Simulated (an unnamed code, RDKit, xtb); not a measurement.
**Isomers of C4H5N3S, a sample narrowed down**

Which of a sample of isomers of C4H5N3S is the most stable in the gas at 298.15 K, and what are its properties? The sample is small against all isomers, and the most stable one of this formula need not be in it.

The funnel: GFN2-xTB relaxations, single points with a density functional, relaxations at PBE-D3(BJ)/def2-SVP, harmonic vibrations (at GFN2-xTB), and a last energy at a higher level. All values are calculated.

## 1. Drawing up candidates

Isomers were taken from a list of plausible structures; this is a sample, not all of them. That gives 12 candidates.

| label | SMILES | spin |
| --- | --- | --- |
| c021 | C/N=C/c1ncsn1 | singlet |
| c159 | CSc1cncnn1 | singlet |
| c315 | CSc1cnncn1 | singlet |
| c370 | C1CC1c1nnsn1 | singlet |
| c400 | CSc1ccnnn1 | singlet |
| c513 | CC(=S)c1nc[nH]n1 | singlet |
| c597 | N=CCc1ncsn1 | singlet |
| c807 | Nc1cnncc1S | singlet |
| c839 | C=NCc1cnsn1 | singlet |
| c852 | C=Nc1cc(N)sn1 | singlet |
| c916 | C=CCc1nnsn1 | singlet |
| c936 | CSc1cnnnc1 | singlet |

Candidates are built by distance geometry, with a force field where one applies, in up to four conformers (letters a to d).

Q: Predict the outcome of this search (final energies at CCSD(T)/def2-SVP + MP2/def2-TZVPP - MP2/def2-SVP).

| quantity | value |
| --- | --- |
| lowest structure found | N=CCc1ncsn1, singlet |
| next finalist | CC(=S)c1nc[nH]n1, singlet, 3.9 kcal/mol higher in G |
| share at equilibrium, among the finalists | 99.8 % |

The lowest structure found is `N=CCc1ncsn1`. Among the finalists first place is clear (3.9 kcal/mol); structures outside the list aren't covered. GFN2-xTB, r2SCAN-D4/def2-SVP, PBE-D3(BJ)/def2-SVP, HF/def2-SVP and MP2/def2-SVP favour the singlet CC(=S)c1nc[nH]n1; HF/STO-3G favours the singlet CSc1cnncn1 (c315a, not a finalist). 3 minima inside the window were never screened. The search is not exhaustive (a finite list of starts, one conformer a finalist), so a lower isomer can't be ruled out. Only 12 drawn patterns were tried, so whole families of isomers are missing, and the result ranks this sample alone. The lowest isomer need not be the one that is made and kept in a bottle, which depends on barriers.

Hardware: 75 of the runs behind this (inputs of 13 atoms), on 4 threads of Arm Neoverse V2. One program was a development build of the unnamed code.
